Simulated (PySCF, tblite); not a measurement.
# C5H14O2P+, an ion with solvent molecules: infrared bands, interaction energy and NMR shifts, part 2 of 3

tblite 0.8.0 and PySCF 2.14.0. Atoms count from 0, parts from 1. Earlier steps stand in the parts before.

## 5. Nuclear shieldings: PBE0/pcSseg-1

What the job is given:

```
{"job": {"kind": "nmr", "xc": "PBE0", "basis": "pcSseg-1"}, "charge": 1, "multiplicity": 1, "parts": [{"atoms": "0-16", "charge": 1, "multiplicity": 1}, {"atoms": "17-21", "charge": 0, "multiplicity": 1}]}
C     -0.980584    -0.342077     1.591552
P     -0.109404     0.073753     0.059091
C      1.444809    -0.843031     0.007247
C     -1.149776    -0.383298    -1.343640
C      0.225287     1.846990     0.022762
H     -0.372676    -0.066363     2.451630
H     -1.176833    -1.412584     1.623150
H     -1.926393     0.195081     1.636161
H      1.243475    -1.912861     0.011290
H      1.974783    -0.572883    -0.903674
H      2.052567    -0.588294     0.873988
H     -2.103368     0.138173    -1.279684
H     -1.323030    -1.457921    -1.339851
H     -0.637357    -0.098701    -2.260078
H      0.748591     2.071959    -0.904515
H     -0.709734     2.403654     0.061276
H      0.848057     2.124547     0.871720
O      2.704775     1.579174    -4.485344
C      1.895068     0.757335    -3.883352
O      1.505065     0.844879    -2.746265
H      2.998388     2.319699    -3.925244
H      1.601928    -0.055789    -4.563452
```

With the program's defaults for keys left out, this is: GIAO PBE0/pcSseg-1 NMR shielding, non-relativistic, gas phase.

Standard output:

```text
coarse grid: 17912 points
cycle   1  E = -689.7626333029  dE =  1.087e+00  |g| = 9.408e-01  |ddm| = 3.871e+00
cycle   2  E = -689.5276544393  dE =  2.350e-01  |g| = 1.474e+00  |ddm| = 1.413e+00
cycle   3  E = -689.9145453288  dE = -3.869e-01  |g| = 2.864e-01  |ddm| = 9.747e-01
cycle   4  E = -689.9295182578  dE = -1.497e-02  |g| = 6.673e-02  |ddm| = 1.968e-01
cycle   5  E = -689.9301615403  dE = -6.433e-04  |g| = 2.376e-02  |ddm| = 4.090e-02
cycle   6  E = -689.9302741495  dE = -1.126e-04  |g| = 3.729e-03  |ddm| = 1.662e-02
cycle   7  E = -689.9302767870  dE = -2.637e-06  |g| = 7.513e-04  |ddm| = 2.876e-03
final grid: 165592 points
cycle   8  E = -689.9970102902  dE = -3.986e-05  |g| = 1.286e-02  |ddm| = 3.045e-02
cycle   9  E = -689.9969810399  dE =  2.925e-05  |g| = 1.821e-02  |ddm| = 1.741e-02
cycle  10  E = -689.9970417298  dE = -6.069e-05  |g| = 3.310e-03  |ddm| = 1.088e-02
cycle  11  E = -689.9970438020  dE = -2.072e-06  |g| = 3.945e-04  |ddm| = 1.970e-03
cycle  12  E = -689.9970438256  dE = -2.363e-08  |g| = 1.398e-04  |ddm| = 2.649e-04
cycle  13  E = -689.9970438293  dE = -3.627e-09  |g| = 1.161e-05  |ddm| = 8.661e-05
cycle  14  E = -689.9970438293  dE = -2.365e-11  |g| = 3.541e-06  |ddm| = 1.489e-05
converged SCF energy = -689.9970438293

GIAO shielding tensors (ppm)
atom      isotropic    diamagn.    paramagn.     s11        s22        s33       span
  0 C      173.464     256.706     -83.242    164.811    165.640    189.941     25.130
  1 P      307.793     971.683    -663.890    304.933    307.901    310.546      5.613
  2 C      174.936     258.176     -83.240    167.143    167.680    189.987     22.844
  3 C      174.774     258.177     -83.403    166.797    167.321    190.205     23.409
  4 C      175.179     257.917     -82.738    167.475    167.777    190.284     22.808
  5 H       29.891      31.218      -1.326     25.198     27.228     37.248     12.050
  6 H       29.890      31.329      -1.440     25.195     27.276     37.197     12.002
  7 H       29.902      31.061      -1.159     25.224     27.233     37.250     12.026
  8 H       30.038      32.217      -2.179     25.628     27.117     37.369     11.741
  9 H       29.004      32.774      -3.769     22.608     27.726     36.679     14.071
 10 H       30.022      32.051      -2.030     25.562     27.152     37.351     11.789
 11 H       30.012      31.750      -1.738     25.487     27.230     37.318     11.831
 12 H       29.995      32.145      -2.150     25.577     27.118     37.288     11.710
 13 H       28.749      32.858      -4.109     22.205     27.412     36.631     14.425
 14 H       28.666      32.231      -3.565     21.957     27.345     36.696     14.740
 15 H       30.010      31.565      -1.556     25.493     27.195     37.341     11.848
 16 H       30.000      31.784      -1.784     25.506     27.144     37.351     11.845
 17 O      116.038     382.687    -266.649    -50.794    183.729    215.181    265.974
 18 C       17.029     252.481    -235.451    -80.713     45.839     85.962    166.674
 19 O      -60.051     408.865    -468.916   -288.945   -156.680    265.472    554.418
 20 H       24.425      31.537      -7.112     20.591     21.103     31.582     10.991
 21 H       23.650      27.352      -3.702     19.203     23.984     27.763      8.560

== part 1 alone, relaxed ==
coarse grid: 13408 points
cycle   1  E = -500.3596946735  dE =  5.201e-01  |g| = 4.448e-01  |ddm| = 3.370e+00
cycle   2  E = -500.3582732508  dE =  1.421e-03  |g| = 4.514e-01  |ddm| = 7.456e-01
cycle   3  E = -500.4058940902  dE = -4.762e-02  |g| = 1.422e-02  |ddm| = 3.946e-01
cycle   4  E = -500.4059263663  dE = -3.228e-05  |g| = 7.207e-03  |ddm| = 1.907e-02
cycle   5  E = -500.4059396579  dE = -1.329e-05  |g| = 9.058e-04  |ddm| = 8.225e-03
cycle   6  E = -500.4059398872  dE = -2.293e-07  |g| = 8.758e-05  |ddm| = 1.012e-03
final grid: 121224 points
cycle   7  E = -500.4358906282  dE = -3.068e-05  |g| = 8.729e-03  |ddm| = 2.354e-02
cycle   8  E = -500.4358893517  dE =  1.276e-06  |g| = 9.156e-03  |ddm| = 1.189e-02
cycle   9  E = -500.4359093045  dE = -1.995e-05  |g| = 1.162e-04  |ddm| = 6.064e-03
cycle  10  E = -500.4359093060  dE = -1.537e-09  |g| = 6.893e-05  |ddm| = 1.654e-04
cycle  11  E = -500.4359093072  dE = -1.121e-09  |g| = 1.352e-05  |ddm| = 8.876e-05
cycle  12  E = -500.4359093072  dE = -5.252e-11  |g| = 2.649e-06  |ddm| = 1.563e-05
converged SCF energy = -500.4359093072

GIAO shielding tensors (ppm)
atom      isotropic    diamagn.    paramagn.     s11        s22        s33       span
  0 C      174.274     256.286     -82.012    166.027    166.670    190.125     24.098
  1 P      308.451     970.330    -661.879    307.921    308.647    308.785      0.864
  2 C      174.267     256.293     -82.025    166.036    166.673    190.093     24.057
  3 C      174.227     256.305     -82.079    165.957    166.668    190.055     24.098
  4 C      174.252     256.309     -82.057    166.192    166.474    190.089     23.896
  5 H       29.758      30.481      -0.723     25.069     27.046     37.159     12.091
  6 H       29.740      30.472      -0.732     25.061     27.031     37.127     12.065
  7 H       29.741      30.482      -0.741     25.066     27.043     37.114     12.048
  8 H       29.745      30.473      -0.728     25.060     27.037     37.138     12.078
  9 H       29.750      30.482      -0.732     25.069     27.051     37.132     12.063
 10 H       29.731      30.465      -0.735     25.054     27.025     37.113     12.059
 11 H       29.754      30.490      -0.736     25.074     27.050     37.139     12.065
 12 H       29.748      30.488      -0.740     25.072     27.044     37.129     12.057
 13 H       29.735      30.479      -0.744     25.060     27.030     37.115     12.054
 14 H       29.749      30.486      -0.738     25.067     27.047     37.131     12.064
 15 H       29.748      30.490      -0.742     25.065     27.049     37.130     12.064
 16 H       29.743      30.482      -0.738     25.066     27.039     37.125     12.059

== part 2 alone, relaxed ==
coarse grid: 4504 points
cycle   1  E = -189.3706104044  dE =  5.474e-01  |g| = 8.592e-01  |ddm| = 1.888e+00
cycle   2  E = -189.0768504191  dE =  2.938e-01  |g| = 1.524e+00  |ddm| = 1.294e+00
cycle   3  E = -189.4932555939  dE = -4.164e-01  |g| = 2.611e-01  |ddm| = 9.423e-01
cycle   4  E = -189.5048843348  dE = -1.163e-02  |g| = 6.703e-02  |ddm| = 1.650e-01
cycle   5  E = -189.5056227231  dE = -7.384e-04  |g| = 1.173e-02  |ddm| = 3.557e-02
cycle   6  E = -189.5056508740  dE = -2.815e-05  |g| = 3.078e-03  |ddm| = 8.749e-03
cycle   7  E = -189.5056526914  dE = -1.817e-06  |g| = 5.833e-04  |ddm| = 2.106e-03
final grid: 44368 points
cycle   8  E = -189.5430405277  dE = -2.989e-06  |g| = 9.833e-03  |ddm| = 1.050e-02
cycle   9  E = -189.5430076296  dE =  3.290e-05  |g| = 1.680e-02  |ddm| = 1.215e-02
cycle  10  E = -189.5430560683  dE = -4.844e-05  |g| = 2.039e-03  |ddm| = 8.498e-03
cycle  11  E = -189.5430568026  dE = -7.344e-07  |g| = 1.314e-04  |ddm| = 1.059e-03
cycle  12  E = -189.5430568056  dE = -3.034e-09  |g| = 2.331e-05  |ddm| = 8.680e-05
cycle  13  E = -189.5430568058  dE = -1.094e-10  |g| = 7.389e-06  |ddm| = 2.203e-05
converged SCF energy = -189.5430568058

GIAO shielding tensors (ppm)
atom      isotropic    diamagn.    paramagn.     s11        s22        s33       span
  0 O      126.381     392.275    -265.894    -31.900    163.171    247.872    279.772
  1 C       24.010     248.247    -224.237    -83.370     72.436     82.963    166.332
  2 O     -110.016     399.992    -510.007   -366.273   -226.759    262.986    629.259
  3 H       25.450      31.273      -5.823     20.481     23.129     32.741     12.260
  4 H       23.858      27.493      -3.635     20.294     23.821     27.458      7.164
```

Wall time 68 s (1 thread of Arm Neoverse V1, shared host); peak memory 0.93 GiB.

Shifts follow as δ = σ(reference) − σ, with reference shieldings (ppm) from runs at the same level and on the same kind of geometry: 1H TMS 31.72, 13C TMS 186.9, 17O H2O 336.1, 31P H3PO4 318.4. The references are single molecules in the gas phase, so shifts against H2O, NH3, PH3, H3PO4 or CFCl3 are not on the usual liquid scales and can be off by tens of ppm.

| atoms | environment | σ (ppm) | δ (ppm) |
| --- | --- | --- | --- |
| C18 | carbon bonded to 2 O, H | 17.0 | 169.9 |
| C0 | carbon bonded to P, 3 H | 173.5 | 13.5 |
| C3 | carbon bonded to P, 3 H | 174.8 | 12.2 |
| C2 | carbon bonded to P, 3 H | 174.9 | 12.0 |
| C4 | carbon bonded to P, 3 H | 175.2 | 11.7 |
| H21 | hydrogen on a carbon bonded to 2 O | 23.65 | 8.07 |
| H20 | hydrogen on an oxygen bonded to C | 24.43 | 7.29 |
| H14 | hydrogen on a carbon bonded to P | 28.67 | 3.05 |
| H13 | hydrogen on a carbon bonded to P | 28.75 | 2.97 |
| H9 | hydrogen on a carbon bonded to P | 29.00 | 2.71 |
| H6 | hydrogen on a carbon bonded to P | 29.89 | 1.83 |
| H5 | hydrogen on a carbon bonded to P | 29.89 | 1.83 |
| H7 | hydrogen on a carbon bonded to P | 29.90 | 1.81 |
| H12 | hydrogen on a carbon bonded to P | 29.99 | 1.72 |
| H16 | hydrogen on a carbon bonded to P | 30.00 | 1.72 |
| H15 | hydrogen on a carbon bonded to P | 30.01 | 1.71 |
| H11 | hydrogen on a carbon bonded to P | 30.01 | 1.71 |
| H10 | hydrogen on a carbon bonded to P | 30.02 | 1.70 |
| H8 | hydrogen on a carbon bonded to P | 30.04 | 1.68 |
| P1 | phosphorus bonded to 4 C | 307.8 | 10.6 |
| O19 | oxygen bonded to C | -60.1 | 396.1 |
| O17 | oxygen bonded to C, H | 116.0 | 220.0 |

The run also stored atomic charges by several schemes (e):

| atoms | Mulliken | IAO | Hirshfeld | ESP fit |
| --- | --- | --- | --- | --- |
| C0 | -0.41 | -0.64 | -0.13 | -0.71 |
| P1 | 0.33 | 1.25 | 0.50 | 0.93 |
| C2 | -0.42 | -0.64 | -0.13 | -0.72 |
| C3 | -0.42 | -0.64 | -0.13 | -0.61 |
| C4 | -0.42 | -0.65 | -0.13 | -0.57 |
| O17 | -0.31 | -0.43 | -0.13 | -0.56 |
| C18 | 0.46 | 0.43 | 0.21 | 0.66 |
| O19 | -0.48 | -0.51 | -0.23 | -0.59 |

Mayer bond orders: C0–P1 1.04, P1–C2 1.04, P1–C3 1.04, P1–C4 1.05, O17–C18 1.25, C18–O19 1.82.

What binding changes (parts relaxed alone, same level, their own basis):

| atom | σ alone (ppm) | σ in the cluster | shift on binding (ppm) |
| --- | --- | --- | --- |
| O19 | -110.02 | -60.05 | -49.96 |
| O17 | 126.38 | 116.04 | +10.34 |
| C18 | 24.01 | 17.03 | +6.98 |
| C4 | 174.25 | 175.18 | -0.93 |
| C0 | 174.27 | 173.46 | +0.81 |
| H14 | 29.75 | 28.67 | +1.08 |
| H20 | 25.45 | 24.43 | +1.02 |
| H13 | 29.73 | 28.75 | +0.99 |
| H9 | 29.75 | 29.00 | +0.75 |

## 6. Counterpoise and decomposition: B97-D3(BJ)/def2-SVP

Settings changed since step 5:

```diff
@@ -1,2 +1,2 @@
-{"job": {"kind": "nmr", "xc": "PBE0", "basis": "pcSseg-1"}, "charge": 1, "multiplicity": 1, "parts": [{"atoms": "0-16", "charge": 1, "multiplicity": 1}, {"atoms": "17-21", "charge": 0, "multiplicity": 1}]}
+{"job": {"kind": "inter", "xc": "B97-D3(BJ)", "basis": "def2-SVP"}, "charge": 1, "multiplicity": 1, "parts": [{"atoms": "0-16", "charge": 1, "multiplicity": 1}, {"atoms": "17-21", "charge": 0, "multiplicity": 1}]}
 C     -0.980584    -0.342077     1.591552
```

With the program's defaults for keys left out, this is: B97-D3(BJ)/def2-SVP interaction energy, counterpoise and uncorrected, gas phase.

Standard output:

```text
part 1, own basis, geometry of the cluster
coarse grid: 13408 points
cycle   1  E = -500.3112074677  dE =  3.448e-01  |g| = 5.586e-01  |ddm| = 3.866e+00
cycle   2  E = -500.2459075686  dE =  6.530e-02  |g| = 7.393e-01  |ddm| = 1.298e+00
cycle   3  E = -500.3939966752  dE = -1.481e-01  |g| = 1.459e-02  |ddm| = 7.544e-01
cycle   4  E = -500.3940207586  dE = -2.408e-05  |g| = 1.095e-02  |ddm| = 3.852e-02
cycle   5  E = -500.3940539726  dE = -3.321e-05  |g| = 2.415e-03  |ddm| = 1.557e-02
cycle   6  E = -500.3940555108  dE = -1.538e-06  |g| = 4.934e-04  |ddm| = 2.988e-03
final grid: 121224 points
cycle   7  E = -500.4568521911  dE = -4.549e-05  |g| = 6.914e-03  |ddm| = 3.639e-02
cycle   8  E = -500.4568417687  dE =  1.042e-05  |g| = 9.342e-03  |ddm| = 1.508e-02
cycle   9  E = -500.4568648858  dE = -2.312e-05  |g| = 2.484e-04  |ddm| = 8.383e-03
cycle  10  E = -500.4568648927  dE = -6.899e-09  |g| = 1.852e-04  |ddm| = 4.493e-04
cycle  11  E = -500.4568649020  dE = -9.389e-09  |g| = 1.802e-05  |ddm| = 1.927e-04
cycle  12  E = -500.4568649021  dE = -8.401e-11  |g| = 4.763e-06  |ddm| = 2.880e-05
converged SCF energy = -500.4568649021

part 2, own basis, geometry of the cluster
coarse grid: 4504 points
cycle   1  E = -189.2706853728  dE =  5.538e-01  |g| = 9.849e-01  |ddm| = 2.368e+00
cycle   2  E = -188.3588785346  dE =  9.118e-01  |g| = 2.248e+00  |ddm| = 2.892e+00
cycle   3  E = -189.3834999215  dE = -1.025e+00  |g| = 5.993e-01  |ddm| = 2.509e+00
cycle   4  E = -189.4544310366  dE = -7.093e-02  |g| = 1.347e-01  |ddm| = 5.103e-01
cycle   5  E = -189.4576508752  dE = -3.220e-03  |g| = 3.659e-02  |ddm| = 1.100e-01
cycle   6  E = -189.4579651332  dE = -3.143e-04  |g| = 7.637e-03  |ddm| = 3.761e-02
cycle   7  E = -189.4579797697  dE = -1.464e-05  |g| = 7.882e-04  |ddm| = 8.467e-03
cycle   8  E = -189.4579798971  dE = -1.275e-07  |g| = 2.349e-04  |ddm| = 1.005e-03
final grid: 44368 points
cycle   9  E = -189.5066125335  dE = -2.873e-05  |g| = 3.865e-03  |ddm| = 2.090e-02
cycle  10  E = -189.5066097735  dE =  2.760e-06  |g| = 5.268e-03  |ddm| = 7.897e-03
cycle  11  E = -189.5066152441  dE = -5.471e-06  |g| = 2.137e-03  |ddm| = 4.850e-03
cycle  12  E = -189.5066160865  dE = -8.423e-07  |g| = 4.734e-04  |ddm| = 1.866e-03
cycle  13  E = -189.5066161319  dE = -4.542e-08  |g| = 1.320e-04  |ddm| = 4.013e-04
cycle  14  E = -189.5066161351  dE = -3.203e-09  |g| = 1.460e-05  |ddm| = 9.811e-05
cycle  15  E = -189.5066161351  dE = -4.724e-11  |g| = 2.231e-06  |ddm| = 1.385e-05
converged SCF energy = -189.5066161351

part 1, own basis, relaxed alone
coarse grid: 13408 points
cycle   1  E = -500.3120497416  dE =  3.351e-01  |g| = 5.577e-01  |ddm| = 3.865e+00
cycle   2  E = -500.2470505038  dE =  6.500e-02  |g| = 7.379e-01  |ddm| = 1.294e+00
cycle   3  E = -500.3946064081  dE = -1.476e-01  |g| = 1.363e-02  |ddm| = 7.521e-01
cycle   4  E = -500.3946334286  dE = -2.702e-05  |g| = 9.078e-03  |ddm| = 3.639e-02
cycle   5  E = -500.3946560504  dE = -2.262e-05  |g| = 2.287e-03  |ddm| = 1.422e-02
cycle   6  E = -500.3946575355  dE = -1.485e-06  |g| = 7.139e-05  |ddm| = 2.885e-03
final grid: 121224 points
cycle   7  E = -500.4573609896  dE = -3.642e-05  |g| = 6.894e-03  |ddm| = 3.606e-02
cycle   8  E = -500.4573507140  dE =  1.028e-05  |g| = 9.295e-03  |ddm| = 1.476e-02
cycle   9  E = -500.4573735389  dE = -2.282e-05  |g| = 1.310e-04  |ddm| = 8.284e-03
cycle  10  E = -500.4573735413  dE = -2.342e-09  |g| = 8.970e-05  |ddm| = 2.511e-04
cycle  11  E = -500.4573735434  dE = -2.080e-09  |g| = 2.305e-05  |ddm| = 1.071e-04
cycle  12  E = -500.4573735435  dE = -1.513e-10  |g| = 3.184e-06  |ddm| = 2.874e-05
converged SCF energy = -500.4573735435

part 2, own basis, relaxed alone
coarse grid: 4504 points
cycle   1  E = -189.2741152702  dE =  5.444e-01  |g| = 9.825e-01  |ddm| = 2.368e+00
cycle   2  E = -188.4377656628  dE =  8.363e-01  |g| = 2.189e+00  |ddm| = 2.724e+00
cycle   3  E = -189.3925072798  dE = -9.547e-01  |g| = 5.669e-01  |ddm| = 2.329e+00
cycle   4  E = -189.4556877310  dE = -6.318e-02  |g| = 1.343e-01  |ddm| = 4.876e-01
cycle   5  E = -189.4589262271  dE = -3.238e-03  |g| = 3.559e-02  |ddm| = 1.104e-01
cycle   6  E = -189.4592248259  dE = -2.986e-04  |g| = 7.314e-03  |ddm| = 3.663e-02
cycle   7  E = -189.4592381335  dE = -1.331e-05  |g| = 7.791e-04  |ddm| = 7.962e-03
cycle   8  E = -189.4592382609  dE = -1.273e-07  |g| = 2.260e-04  |ddm| = 9.907e-04
final grid: 44368 points
cycle   9  E = -189.5080599210  dE = -3.009e-05  |g| = 3.863e-03  |ddm| = 2.090e-02
cycle  10  E = -189.5080578693  dE =  2.052e-06  |g| = 4.913e-03  |ddm| = 7.879e-03
cycle  11  E = -189.5080625748  dE = -4.705e-06  |g| = 2.131e-03  |ddm| = 4.736e-03
cycle  12  E = -189.5080634385  dE = -8.637e-07  |g| = 3.468e-04  |ddm| = 1.761e-03
cycle  13  E = -189.5080634622  dE = -2.364e-08  |g| = 1.331e-04  |ddm| = 3.251e-04
cycle  14  E = -189.5080634654  dE = -3.239e-09  |g| = 1.480e-05  |ddm| = 9.112e-05
cycle  15  E = -189.5080634655  dE = -4.832e-11  |g| = 2.035e-06  |ddm| = 1.389e-05
converged SCF energy = -189.5080634655

cluster
final grid: 165592 points
cycle   1  E = -689.9770399694  dE = -8.475e-03  |g| = 1.279e-01  |ddm| = 8.205e-01
cycle   2  E = -689.9494197136  dE =  2.762e-02  |g| = 3.942e-01  |ddm| = 4.047e-01
cycle   3  E = -689.9807725941  dE = -3.135e-02  |g| = 2.289e-02  |ddm| = 2.892e-01
cycle   4  E = -689.9808804311  dE = -1.078e-04  |g| = 9.888e-03  |ddm| = 2.796e-02
cycle   5  E = -689.9808999878  dE = -1.956e-05  |g| = 2.415e-03  |ddm| = 8.297e-03
cycle   6  E = -689.9809012433  dE = -1.255e-06  |g| = 5.055e-04  |ddm| = 2.408e-03
cycle   7  E = -689.9809013014  dE = -5.807e-08  |g| = 1.603e-04  |ddm| = 5.812e-04
cycle   8  E = -689.9809013079  dE = -6.491e-09  |g| = 3.700e-05  |ddm| = 1.870e-04
cycle   9  E = -689.9809013082  dE = -3.220e-10  |g| = 8.182e-06  |ddm| = 4.304e-05
converged SCF energy = -689.9809013082

part 1 in the basis of the cluster
final grid: 165592 points
cycle   1  E = -500.4571822477  dE = -3.154e-04  |g| = 6.315e-04  |ddm| = 1.055e-01
cycle   2  E = -500.4571822518  dE = -4.118e-09  |g| = 6.448e-04  |ddm| = 2.086e-03
cycle   3  E = -500.4571823700  dE = -1.181e-07  |g| = 1.369e-04  |ddm| = 9.684e-04
cycle   4  E = -500.4571823746  dE = -4.627e-09  |g| = 3.844e-05  |ddm| = 1.825e-04
cycle   5  E = -500.4571823750  dE = -3.411e-10  |g| = 1.367e-05  |ddm| = 4.710e-05
converged SCF energy = -500.4571823750

part 2 in the basis of the cluster
final grid: 165592 points
cycle   1  E = -189.5113880211  dE = -4.777e-03  |g| = 2.535e-02  |ddm| = 4.790e-01
cycle   2  E = -189.5108233698  dE =  5.647e-04  |g| = 5.895e-02  |ddm| = 7.019e-02
cycle   3  E = -189.5114892324  dE = -6.659e-04  |g| = 1.204e-02  |ddm| = 5.127e-02
cycle   4  E = -189.5115196881  dE = -3.046e-05  |g| = 1.430e-03  |ddm| = 9.317e-03
cycle   5  E = -189.5115199019  dE = -2.138e-07  |g| = 9.350e-04  |ddm| = 1.491e-03
cycle   6  E = -189.5115200766  dE = -1.747e-07  |g| = 1.150e-04  |ddm| = 7.091e-04
cycle   7  E = -189.5115200799  dE = -3.234e-09  |g| = 1.015e-05  |ddm| = 1.127e-04
cycle   8  E = -189.5115200799  dE = -2.478e-11  |g| = 1.747e-06  |ddm| = 1.301e-05
converged SCF energy = -189.5115200799

Interaction energy (kcal/mol)
  counterpoise      -11.362
  uncorrected       -14.640
  dispersion part    -3.707
  deformation         1.155
  binding           -10.206

Decomposition of the uncorrected value (kcal/mol)
  electrostatic     -11.170
  Pauli               7.978
  orbital            -7.741
  dispersion         -3.707

Charge of each part in the cluster: 0.973 0.027
```

Wall time 62 s (1 thread of Arm Neoverse V1, shared host); peak memory 0.59 GiB.

Counterpoise interaction energy: -11.36 kcal/mol.

(Continued in part 3 of 3.)
